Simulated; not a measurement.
# BaH: from a guess to a relaxed structure

Where does this trial cell of BaH go when cell and atoms are let free?

Method: DFT PBE, scalar-relativistic, plane waves, PAW.

**1. Starting point**

The structure is monoclinic, space group C2/c (No. 15). The conventional cell has a = 9.172 Å, b = 7.213 Å, c = 3.953 Å, α = 90.00°, β = 114.14°, γ = 90.00°. Ba (site symmetry -1) is surrounded by 6 H at 3.10 to 3.17 Å. H (site symmetry 2) is surrounded by 2 H at 2.27 Å and 6 Ba at 3.10 to 3.17 Å.

As a file:

```cif
data_structure
_symmetry_space_group_name_H-M 'P 1'
_symmetry_Int_Tables_number 1
_cell_length_a 5.8343
_cell_length_b 5.8343
_cell_length_c 3.9527
_cell_angle_alpha 108.750
_cell_angle_beta 108.750
_cell_angle_gamma 76.368
_cell_volume 119.32
loop_
_atom_site_label
_atom_site_type_symbol
_atom_site_fract_x
_atom_site_fract_y
_atom_site_fract_z
_atom_site_occupancy
Ba1 Ba 0.00000 0.50000 0.00000 1
Ba2 Ba 0.50000 0.00000 0.50000 1
H1 H 0.57731 0.42269 0.25000 1
H2 H 0.42269 0.57731 0.75000 1
```

A structure generator made this guess: LiB type (Imma) distorted into a subgroup (C2/c, No. 15). Its size is a rough estimate.

**2. Probe: one point on a coarse mesh**

File input.yaml:

```yaml
crystal:
  lattice:
    - [4.58592578, -3.60667134, 0.0]
    - [4.58592578, 3.60667134, 0.0]
    - [-1.61640144, 0.0, 3.60707122]
  atoms:
    - { symbol: Ba, position: [0.0, 0.5, 0.0] }
    - { symbol: Ba, position: [0.5, 0.0, 0.5] }
    - { symbol: H, position: [0.57731429, 0.42268571, 0.25] }
    - { symbol: H, position: [0.42268571, 0.57731429, 0.75] }
basis:
  ecutwfc: 420
kpoints:
  mp_grid: { grid: [4, 4, 6] }
hamiltonian:
  xc: pbe
scf:
  occupations: { method: gaussian, width: 0.1 }
  lower_state_search: "off"
output:
  forces: true
  stress: true
  eigenvalues: true
```

Run with:

```console
$ dft run input.yaml --threads 1 --pin off --max-ram 2560MiB --backend cpu --events-out ev --progress --plain --runs-dir out
```

Log (excerpt; [...] marks lines left out):

```text
Warning: RAYON_NUM_THREADS=1 ignored (pool sized by the plan → 1); use --threads N
[...]
Pseudopotentials: kind: paw
Pseudopotential: Ba, paw, valence charge 10, recommended cutoff 420 eV (normal), Ba.paw
Pseudopotential: H, paw, valence charge 1, recommended cutoff 420 eV (normal), H.paw
Functional definition: PBE
[...]
Crystal: 4 atoms, lattice volume = 119.321 Å³
Basis set: ecut = 420 eV, 2327 PW (Γ), exchange–correlation on 80×80×54 points (8 copies of the dense FFT grid, shifted against one another)
Bands: 15, of which v1, the nominal top of the filled ones, is band 11 counted from 1 (10 counted from 0)
Symmetry: 4 space group operations
Space group: C2/c (ITA 15), of the structure as read, at distance tolerance 4.9e-5 Å
k-points: 34 of 96
[...]
SCF iter   1: F=—  HF=-11930.843424 eV  |F-HF|=—  |Δ(HF+E_count)|=         —  Δρ=1.88e-3  dr2=9.96e-3  ethr=1.77e-3  ⟨swp⟩=6.3  Hψ=3208  notcnv=0
[...]
SCF iter   7: F=-11930.842848 eV  HF=-11930.842848 eV  |F-HF|=4.24e-9  |Δ(HF+E_count)|=   1.60e-8  Δρ=1.83e-6  dr2=1.12e-8  ethr=4.55e-10  ⟨swp⟩=6.1  Hψ=2598  notcnv=0
[...]
SCF converged after 7 iterations
Free energy (F): -11930.842848 eV
[...]
E sigma→0 (E₀):  -11930.838453 eV
Entropy (-TS):   -0.008791 eV (-2.198 meV/atom)
Fermi energy:    6.389771 eV
[...]
--- Forces (eV/Å), atoms counted from 1 ---
  atom   1  Ba    -0.00000000     0.00000000     0.00000000
  atom   2  Ba     0.00000000     0.00000000     0.00000000
  atom   3  H     -0.00000000    -0.57233493    -0.00000000
  atom   4  H      0.00000000     0.57233493     0.00000000
[...]
--- Stress (GPa, compression-positive) ---
       -6.245257       0.000000      -3.664702
        0.000000      -0.894529      -0.000000
       -3.664702      -0.000000       0.054416
  P = ⅓ Tr σ = -2.3618 GPa (-23.618 kbar)
--- Band table (eV; the first three rows and the last of 34) ---
  k-point 0: bands = ["-22.5856", "-22.4826", "-8.0604", "-7.8658", "-7.5573", "-7.4453", "-7.3693", "-7.3346", "1.3113", "4.7470", "5.8215", "6.2516", "6.4948", "7.9913", "8.6435"]
[...]
```

Wall time 8.5 s (1 thread of Intel Xeon at 2.50GHz (Skylake/Cascade Lake), shared host); peak memory 0.39 GiB.

Read-out: pressure -2.4 GPa, largest force 0.57 eV/Å, gap on this mesh none (metal). A guess like this is first relaxed loosely on the coarse mesh.

**3. Coarse relaxation**

Changes to input.yaml since step 2:

```diff
@@ -23 +23,6 @@
   eigenvalues: true
+relax:
+  adjacent_minimum: "off"
+  f_tol: 0.04
+  max_steps: 70
+  cell: { stress_tol: 0.4 }
```

Run with:

```console
$ dft run input.yaml --threads 1 --pin off --max-ram 2560MiB --backend cpu --events-out ev --progress --plain --runs-dir out
```

Log:

```text
Warning: RAYON_NUM_THREADS=1 ignored (pool sized by the plan → 1); use --threads N
Engine: dft, x86_64-unknown-linux-gnu
[... 4 set-up lines as earlier in the session ...]
  parameter kappa = 0.804
  parameter beta = 0.06672455060314922
  exchange = pbe_x(kappa = kappa, mu = beta*pi^2/3)
  correlation = pbe_c(beta = beta)
Crystal: 4 atoms, lattice volume = 119.321 Å³
Basis set: ecut = 420 eV, 2327 PW (Γ), exchange–correlation on 80×80×54 points (8 copies of the dense FFT grid, shifted against one another)
Bands: 15, of which v1, the nominal top of the filled ones, is band 11 counted from 1 (10 counted from 0)
[... 2 set-up lines as earlier in the session ...]
k-points: 34 of 96
Non-local potential: Ba, projectors of the file, l = 0: 3, l = 1: 2, l = 2: 2, l = 3: 2
Non-local potential: H, projectors of the file, l = 0: 2, l = 1: 1
PAW form: soft (Blöchl's): semilocal exchange-correlation on the pseudo side does not see the compensation charge
PAW one-centre angular grid: Ba, 194 points (default); XC on 64 Gauss nodes
PAW one-centre angular grid: H, 110 points (default); XC on 64 Gauss nodes
Initial density: superposition of atomic densities (neutral atoms: chi_scale 0, normalization atom), corrected by the library's trained network
Initial wavefunctions: pseudopotential atomic-orbital guess
Functional: x = pbe(κ = 0.804, μ = 0.2195149727645171), c = pbe(β = 0.06672455060314922)
SCF iter   1: F=—  HF=-11930.843424 eV  |F-HF|=—  |Δ(HF+E_count)|=         —  Δρ=1.88e-3  dr2=9.96e-3  ethr=1.77e-3  ⟨swp⟩=6.3  Hψ=3208  notcnv=0
preconditioner: auto → Kerker (q_TF=auto, 2.058 Å⁻¹)  [metal: Δε(μ)=0.072 eV  Ē_g=3.430 eV  σ=0.100 eV  W_gap=0.37  n_scr=16 (ndim 8)  ℏωp=8.3 eV  f_vac=0.000  D(μ)=1.87/eV (n_scr^D=6)]
SCF iter   2: F=—  HF=-11930.843314 eV  |F-HF|=—  |Δ(HF+E_count)|=   1.10e-4  Δρ=1.31e-3  dr2=5.22e-3  ethr=4.53e-5  ⟨swp⟩=2.4  Hψ=1033  notcnv=0
SCF iter   3: F=—  HF=-11930.842807 eV  |F-HF|=—  |Δ(HF+E_count)|=   5.06e-4  Δρ=3.27e-4  dr2=2.60e-4  ethr=2.37e-5  ⟨swp⟩=2.6  Hψ=876  notcnv=0
SCF iter   4: F=—  HF=-11930.842839 eV  |F-HF|=—  |Δ(HF+E_count)|=   3.15e-5  Δρ=9.52e-5  dr2=2.97e-5  ethr=1.18e-6  ⟨swp⟩=1.7  Hψ=689  notcnv=0
SCF iter   5: F=—  HF=-11930.842847 eV  |F-HF|=—  |Δ(HF+E_count)|=   7.99e-6  Δρ=3.25e-5  dr2=2.51e-6  ethr=1.35e-7  ⟨swp⟩=2.7  Hψ=841  notcnv=0
SCF iter   6: F=—  HF=-11930.842848 eV  |F-HF|=—  |Δ(HF+E_count)|=   1.15e-6  Δρ=7.89e-6  dr2=1.63e-7  ethr=1.14e-8  ⟨swp⟩=2.0  Hψ=765  notcnv=0
SCF iter   7: F=-11930.842848 eV  HF=-11930.842848 eV  |F-HF|=4.23e-9  |Δ(HF+E_count)|=   1.60e-8  Δρ=1.83e-6  dr2=1.12e-8  ethr=4.55e-10  ⟨swp⟩=6.1  Hψ=2598  notcnv=0
SCF 1 converged in 7 iterations: F = -11930.842848 eV  dr2 = 1.12e-8
relax step   1: F+E_penalty+E_count = -11930.84284798 eV  Δ(F+E_penalty+E_count) = +0.000e0 eV  max|allowed force component| = 5.723e-1 eV/Å  Δτ_max = 0.0000 Å  P = -2.362 GPa  Ω = 119.321 Å³  (7 SCF iters, dr2 threshold 1.00e-7 eV, accepted)
Crystal: 4 atoms, lattice volume = 113.961 Å³
Basis set: ecut = 420 eV, 2241 PW (Γ), exchange–correlation on 80×80×54 points (8 copies of the dense FFT grid, shifted against one another)
Initial density: handed on by an earlier stage of this run
Initial wavefunctions: those handed on with the density
iter 1 solved again at ethr=1.64e-4 eV; its pass at ethr=3.10e-3 eV (dr2=3.61e-2 eV) is discarded
SCF iter   1: F=—  HF=-11931.223340 eV  |F-HF|=—  |Δ(HF+E_count)|=         —  Δρ=4.39e-3  dr2=3.68e-2  ethr=1.64e-4  ⟨swp⟩=1.7  Hψ=4233  notcnv=0
preconditioner: auto → Kerker (q_TF=auto, 2.074 Å⁻¹)  [metal: Δε(μ)=0.063 eV  Ē_g=11.451 eV  σ=0.100 eV  W_gap=0.34  n_scr=16 (ndim 8)  ℏωp=14.8 eV  f_vac=0.000  D(μ)=1.34/eV (n_scr^D=4)]
SCF iter   2: F=—  HF=-11931.217038 eV  |F-HF|=—  |Δ(HF+E_count)|=   6.30e-3  Δρ=2.39e-3  dr2=1.36e-2  ethr=1.64e-4  ⟨swp⟩=1.0  Hψ=511  notcnv=0
SCF iter   3: F=—  HF=-11931.213913 eV  |F-HF|=—  |Δ(HF+E_count)|=   3.13e-3  Δρ=5.06e-4  dr2=6.31e-4  ethr=6.19e-5  ⟨swp⟩=2.2  Hψ=756  notcnv=0
SCF iter   4: F=—  HF=-11931.213852 eV  |F-HF|=—  |Δ(HF+E_count)|=   6.05e-5  Δρ=1.19e-4  dr2=2.93e-5  ethr=2.87e-6  ⟨swp⟩=2.1  Hψ=745  notcnv=0
SCF iter   5: F=—  HF=-11931.213849 eV  |F-HF|=—  |Δ(HF+E_count)|=   3.58e-6  Δρ=3.43e-5  dr2=3.82e-6  ethr=1.33e-7  ⟨swp⟩=2.3  Hψ=850  notcnv=0
SCF iter   6: F=-11931.213849 eV  HF=-11931.213849 eV  |F-HF|=3.20e-8  |Δ(HF+E_count)|=   2.50e-7  Δρ=9.63e-6  dr2=2.37e-7  ethr=1.82e-9  ⟨swp⟩=6.7  Hψ=3450  notcnv=0
SCF 2 converged in 6 iterations: F = -11931.213849 eV  dr2 = 2.37e-7
relax step   2: F+E_penalty+E_count = -11931.21384852 eV  Δ(F+E_penalty+E_count) = -3.710e-1 eV  max|allowed force component| = 4.464e-1 eV/Å  Δτ_max = 0.0931 Å  P = -1.938 GPa  Ω = 113.961 Å³  energy of the carried Pulay correction = +1.019e-3 eV  (6 SCF iters, dr2 threshold 4.00e-7 eV, accepted)
Crystal: 4 atoms, lattice volume = 108.055 Å³
Basis set: ecut = 420 eV, 2129 PW (Γ), exchange–correlation on 80×80×54 points (8 copies of the dense FFT grid, shifted against one another)
iter 1 solved again at ethr=1.74e-4 eV; its pass at ethr=3.10e-3 eV (dr2=3.84e-2 eV) is discarded
SCF iter   1: F=—  HF=-11931.483458 eV  |F-HF|=—  |Δ(HF+E_count)|=         —  Δρ=4.77e-3  dr2=3.94e-2  ethr=1.74e-4  ⟨swp⟩=1.6  Hψ=4302  notcnv=0
preconditioner: auto → Kerker (q_TF=auto, 2.093 Å⁻¹)  [metal: Δε(μ)=0.044 eV  Ē_g=11.519 eV  σ=0.100 eV  W_gap=0.24  n_scr=16 (ndim 8)  ℏωp=15.2 eV  f_vac=0.000  D(μ)=1.24/eV (n_scr^D=4)]
SCF iter   2: F=—  HF=-11931.476373 eV  |F-HF|=—  |Δ(HF+E_count)|=   7.09e-3  Δρ=2.71e-3  dr2=1.58e-2  ethr=1.74e-4  ⟨swp⟩=1.2  Hψ=580  notcnv=0
SCF iter   3: F=—  HF=-11931.472059 eV  |F-HF|=—  |Δ(HF+E_count)|=   4.31e-3  Δρ=4.80e-4  dr2=5.38e-4  ethr=7.16e-5  ⟨swp⟩=2.5  Hψ=788  notcnv=0
SCF iter   4: F=—  HF=-11931.472068 eV  |F-HF|=—  |Δ(HF+E_count)|=   8.57e-6  Δρ=1.31e-4  dr2=3.23e-5  ethr=2.44e-6  ⟨swp⟩=2.1  Hψ=829  notcnv=0
SCF iter   5: F=—  HF=-11931.472066 eV  |F-HF|=—  |Δ(HF+E_count)|=   1.53e-6  Δρ=4.78e-5  dr2=5.76e-6  ethr=1.47e-7  ⟨swp⟩=2.3  Hψ=859  notcnv=0
SCF iter   6: F=-11931.472066 eV  HF=-11931.472066 eV  |F-HF|=5.77e-8  |Δ(HF+E_count)|=   2.34e-7  Δρ=1.28e-5  dr2=3.30e-7  ethr=1.82e-9  ⟨swp⟩=7.8  Hψ=3864  notcnv=0
SCF 3 converged in 6 iterations: F = -11931.472066 eV  dr2 = 3.30e-7
relax step   3: F+E_penalty+E_count = -11931.47206612 eV  Δ(F+E_penalty+E_count) = -2.582e-1 eV  max|allowed force component| = 2.658e-1 eV/Å  Δτ_max = 0.1067 Å  P = -1.114 GPa  Ω = 108.055 Å³  energy of the carried Pulay correction = +2.197e-3 eV  (6 SCF iters, dr2 threshold 4.00e-7 eV, accepted)
Crystal: 4 atoms, lattice volume = 102.135 Å³
Basis set: ecut = 420 eV, 1981 PW (Γ), exchange–correlation on 80×80×54 points (8 copies of the dense FFT grid, shifted against one another)
iter 1 solved again at ethr=2.49e-4 eV; its pass at ethr=3.10e-3 eV (dr2=5.48e-2 eV) is discarded
SCF iter   1: F=—  HF=-11931.593604 eV  |F-HF|=—  |Δ(HF+E_count)|=         —  Δρ=5.87e-3  dr2=5.59e-2  ethr=2.49e-4  ⟨swp⟩=1.4  Hψ=4369  notcnv=0
preconditioner: auto → Kerker (q_TF=auto, 2.112 Å⁻¹)  [metal: Δε(μ)=0.082 eV  Ē_g=11.565 eV  σ=0.100 eV  W_gap=0.43  n_scr=16 (ndim 8)  ℏωp=15.6 eV  f_vac=0.000  D(μ)=1.41/eV (n_scr^D=4)]
SCF iter   2: F=—  HF=-11931.583270 eV  |F-HF|=—  |Δ(HF+E_count)|=   1.03e-2  Δρ=3.41e-3  dr2=2.33e-2  ethr=2.49e-4  ⟨swp⟩=1.1  Hψ=532  notcnv=0
SCF iter   3: F=—  HF=-11931.576269 eV  |F-HF|=—  |Δ(HF+E_count)|=   7.00e-3  Δρ=6.03e-4  dr2=7.68e-4  ethr=1.06e-4  ⟨swp⟩=2.3  Hψ=793  notcnv=0
SCF iter   4: F=—  HF=-11931.576235 eV  |F-HF|=—  |Δ(HF+E_count)|=   3.41e-5  Δρ=1.52e-4  dr2=5.37e-5  ethr=3.49e-6  ⟨swp⟩=2.4  Hψ=883  notcnv=0
SCF iter   5: F=—  HF=-11931.576234 eV  |F-HF|=—  |Δ(HF+E_count)|=   1.22e-6  Δρ=5.56e-5  dr2=7.57e-6  ethr=2.44e-7  ⟨swp⟩=2.4  Hψ=797  notcnv=0
SCF iter   6: F=-11931.576233 eV  HF=-11931.576233 eV  |F-HF|=1.01e-8  |Δ(HF+E_count)|=   4.49e-7  Δρ=1.48e-5  dr2=3.71e-7  ethr=1.82e-9  ⟨swp⟩=8.1  Hψ=3992  notcnv=0
SCF 4 converged in 6 iterations: F = -11931.576233 eV  dr2 = 3.71e-7
relax step   4: F+E_penalty+E_count = -11931.57623326 eV  Δ(F+E_penalty+E_count) = -1.042e-1 eV  max|allowed force component| = 4.687e-2 eV/Å  Δτ_max = 0.1180 Å  P = +0.185 GPa  Ω = 102.135 Å³  energy of the carried Pulay correction = +3.442e-3 eV  (6 SCF iters, dr2 threshold 4.00e-7 eV, accepted)
Crystal: 4 atoms, lattice volume = 102.669 Å³
Basis set: ecut = 420 eV, 2001 PW (Γ), exchange–correlation on 80×80×54 points (8 copies of the dense FFT grid, shifted against one another)
iter 1 solved again at ethr=5.39e-6 eV; its pass at ethr=3.10e-3 eV (dr2=1.18e-3 eV) is discarded
SCF iter   1: F=—  HF=-11931.579658 eV  |F-HF|=—  |Δ(HF+E_count)|=         —  Δρ=9.43e-4  dr2=1.23e-3  ethr=5.39e-6  ⟨swp⟩=3.4  Hψ=4211  notcnv=0
preconditioner: auto → none  [insulator: Δε(μ)=0.110 eV  Ē_g=11.576 eV  σ=0.100 eV  W_gap=0.53  n_scr=16 (ndim 8)  ℏωp=15.5 eV  f_vac=0.000  D(μ)=1.45/eV (n_scr^D=4)  ε∞_Penn≈2.8]
SCF iter   2: F=—  HF=-11931.579312 eV  |F-HF|=—  |Δ(HF+E_count)|=   3.45e-4  Δρ=3.67e-4  dr2=1.10e-4  ethr=5.39e-6  ⟨swp⟩=2.0  Hψ=585  notcnv=0
SCF iter   3: F=—  HF=-11931.579300 eV  |F-HF|=—  |Δ(HF+E_count)|=   1.23e-5  Δρ=9.73e-5  dr2=5.83e-6  ethr=5.01e-7  ⟨swp⟩=2.3  Hψ=784  notcnv=0
SCF iter   4: F=—  HF=-11931.579300 eV  |F-HF|=—  |Δ(HF+E_count)|=   5.86e-7  Δρ=2.17e-5  dr2=2.79e-7  ethr=2.65e-8  ⟨swp⟩=2.3  Hψ=783  notcnv=0
SCF iter   5: F=-11931.579301 eV  HF=-11931.579301 eV  |F-HF|=3.82e-10  |Δ(HF+E_count)|=   1.10e-7  Δρ=3.99e-6  dr2=1.03e-8  ethr=6.24e-10  ⟨swp⟩=8.1  Hψ=3442  notcnv=0
SCF 5 converged in 5 iterations: F = -11931.579301 eV  dr2 = 1.03e-8
relax step   5: F+E_penalty+E_count = -11931.57930058 eV  Δ(F+E_penalty+E_count) = -3.067e-3 eV  max|allowed force component| = 2.196e-2 eV/Å  Δτ_max = 0.0235 Å  P = +0.147 GPa  Ω = 102.669 Å³  energy of the carried Pulay correction = +3.327e-3 eV  (5 SCF iters, dr2 threshold 1.37e-7 eV, accepted)
Initial wavefunctions: pseudopotential atomic-orbital guess (no wavefunctions were taken with the density)
iter 1 solved again at ethr=3.69e-7 eV; its pass at ethr=3.10e-3 eV (dr2=8.11e-5 eV) is discarded
SCF iter   1: F=—  HF=-11931.577577 eV  |F-HF|=—  |Δ(HF+E_count)|=         —  Δρ=1.60e-4  dr2=2.52e-6  ethr=3.69e-7  ⟨swp⟩=3.2  Hψ=4796  notcnv=0
preconditioner: auto → none  [insulator: Δε(μ)=0.114 eV  Ē_g=11.574 eV  σ=0.100 eV  W_gap=0.54  n_scr=16 (ndim 8)  ℏωp=15.5 eV  f_vac=0.000  D(μ)=1.44/eV (n_scr^D=4)  ε∞_Penn≈2.8]
SCF iter   2: F=—  HF=-11931.577602 eV  |F-HF|=—  |Δ(HF+E_count)|=   2.46e-5  Δρ=7.97e-5  dr2=5.49e-7  ethr=1.15e-8  ⟨swp⟩=2.0  Hψ=765  notcnv=0
SCF iter   3: F=—  HF=-11931.577610 eV  |F-HF|=—  |Δ(HF+E_count)|=   8.89e-6  Δρ=9.31e-6  dr2=3.33e-8  ethr=2.49e-9  ⟨swp⟩=3.0  Hψ=871  notcnv=0
SCF iter   4: F=-11931.577610 eV  HF=-11931.577610 eV  |F-HF|=9.91e-10  |Δ(HF+E_count)|=   9.05e-8  Δρ=7.52e-7  dr2=2.29e-10  ethr=1.16e-11  ⟨swp⟩=4.4  Hψ=2405  notcnv=0
SCF 6 converged in 4 iterations: F = -11931.577610 eV  dr2 = 2.29e-10
relax step   6: F+E_penalty+E_count = -11931.57761049 eV  Δ(F+E_penalty+E_count) = +1.690e-3 eV  max|allowed force component| = 2.199e-2 eV/Å  Δτ_max = 0.0000 Å  P = +0.134 GPa  Ω = 102.669 Å³  stress off target by 2.41e-1 GPa  SCF on the basis re-selected at this cell (its energy is not comparable with the rows above)  (4 SCF iters)
basis re-selected at this cell: Δ(F+E_penalty+E_count) = +1.690e-3 eV, ΔP = -0.013 GPa vs the last step (what re-selecting the basis moved, of the pressure what is left beyond the Pulay correction that the steps carried, after the strain that the cell walked since its last selection, with what the two solves' SCF thresholds leave and, on support functions, any second-order correction that the steps lacked; it is no measure of the basis error at this ecutwfc). This SCF's stress stands 2.41e-1 GPa from its target on what of the cell is left free (relax.cell.stress_tol is 4.00e-1 GPa) and its largest allowed force component is 2.20e-2 eV/Å (relax.f_tol is 4.00e-2 eV/Å): within both
SCF converged after 4 iterations
Free energy (F): -11931.577610 eV
Harris-Foulkes:  -11931.577610 eV  (|F-HF|=9.91e-10)
Internal energy: -11931.570393 eV  (E = F + TS)
E sigma→0 (E₀):  -11931.574002 eV
Entropy (-TS):   -0.007217 eV (-1.804 meV/atom)
Fermi energy:    7.949439 eV
--- Per-component energies (eV) ---
  E_band       = -127.135930
  E_kinetic    = 362.491240
  E_local      = -631.986155  (includes V_loc(G=0)·N_el)
  E_nonlocal   = 116.793637
  E_hartree    = 196.131114
  E_xc         = -353.712626
  E_vxc        = -294.053949  (∫ρ·V_xc dr)
  E_paw        = -10452.579247  (= ΣΔE_a)
  E_vpaw       = -72.640638  (= ΣTr[D̂ρ^β])
  E_aug_tail   = -0.002191  (compensation charges beyond the density's cutoff)
  E_ewald      = -1168.706165
  E_smearing   = -0.007217  (= −TS)
  E_closure    = 0.000000  (closes the sum)
  Σ components = -11931.577610   (vs F -11931.577610, Δ=0.00e0)
--- Forces (eV/Å), atoms counted from 1 ---
  atom   1  Ba     0.00000000    -0.00000000     0.00000000
  atom   2  Ba    -0.00000000     0.00000000     0.00000000
  atom   3  H     -0.00000000    -0.02199276    -0.00000000
  atom   4  H      0.00000000     0.02199276     0.00000000
  max |Σ_I F_I| component: 2.52e-29 eV/Å
--- Stress (GPa, compression-positive) ---
        0.228597       0.000000       0.017905
        0.000000       0.240858      -0.000000
        0.017905      -0.000000      -0.066941
  P = ⅓ Tr σ = 0.1342 GPa (1.342 kbar)
--- Band table (eV; the first three rows and the last of 34) ---
  k-point 0: bands = ["-21.1172", "-20.8678", "-7.0319", "-6.4076", "-5.8971", "-5.8544", "-5.8204", "-5.6070", "2.4399", "5.9254", "6.1137", "7.7342", "8.0946", "9.0928", "9.4823"]
  k-point 1: bands = ["-21.0866", "-20.8712", "-6.9220", "-6.3668", "-6.0588", "-5.9946", "-5.9156", "-5.7097", "2.9058", "5.1342", "6.5106", "8.1019", "8.7700", "9.1436", "9.5089"]
  k-point 2: bands = ["-21.0133", "-20.8897", "-6.6425", "-6.4144", "-6.3418", "-6.2547", "-5.9826", "-5.9629", "3.7835", "4.3787", "7.4931", "8.2806", "9.0148", "9.5876", "9.9387"]
  k-point 33: bands = ["-20.9375", "-20.9375", "-6.5403", "-6.5403", "-6.3030", "-6.3030", "-6.1043", "-6.1043", "4.1816", "4.1816", "8.0849", "8.0849", "9.7438", "9.7438", "10.1089"]
--- Relaxed structure (5 steps of the walk, 5 accepted, 1 SCFs on fresh bases) ---
  F+E_penalty+E_count = -11931.57761049 eV   max|allowed force component| = 2.199e-2 eV/Å   (the final SCF, on the basis selected at the relaxed cell)
  cell:  # Å, volume = 102.6694 Å³
    - [4.062629034074615, -3.6133486616303236, -0.2907652316559548]
    - [4.062629034074615, 3.6133486616303236, -0.2907652316559548]
    - [-1.6606571246660786, -1.9469751434864204e-18, 3.615839616530705]
  atoms:
    - { symbol: Ba, position: [-2.7755575615628914e-17, 0.5, 6.938893903907228e-18] }
    - { symbol: Ba, position: [0.5, 0.0, 0.5] }
    - { symbol: H, position: [0.6246265994108355, 0.3753734005891643, 0.25] }
    - { symbol: H, position: [0.37537340058916435, 0.6246265994108355, 0.75] }
```

Wall time 45 s (1 thread of Intel Xeon at 2.50GHz (Skylake/Cascade Lake), shared host); peak memory 0.41 GiB.

The steps of the relaxation:

| step | energy from step 1 (eV/cell) | largest force component (eV/Å) | pressure (GPa) | volume (Å³) |
| --- | --- | --- | --- | --- |
| 1 | 0.0000 | 0.5723 | -2.36 | 119.32 |
| 2 | -0.3710 | 0.4464 | -1.94 | 113.96 |
| 3 | -0.6292 | 0.2658 | -1.11 | 108.06 |
| 4 | -0.7334 | 0.0469 | 0.19 | 102.13 |
| 5 | -0.7365 | 0.0220 | 0.15 | 102.67 |
| 6 | -0.7348 | 0.0220 | 0.13 | 102.67 |

Step 1 is the start. Step 6 repeats the geometry before it on a plane-wave basis chosen anew for that cell, so its energy need not be comparable with the rows above.

Lengths and angles in the start's conventional setting:

|  | before | after | change |
| --- | --- | --- | --- |
| a (Å) | 9.172 | 8.146 | -11.2 % |
| b (Å) | 7.213 | 7.227 | +0.2 % |
| c (Å) | 3.953 | 3.979 | +0.7 % |
| β (°) | 114.14 | 118.76 | +4.1 % |
| volume (Å³/atom) | 29.83 | 25.67 | -14.0 % |
| shortest distance (Å) | 2.269 | 2.684 | +18.3 % |
| space group (0.01 Å) | C2/c | C2/c | same |

The run keeps the 4 symmetry operations of the start, so it could not have lowered the symmetry.

(Continued in part 2 of 2.)
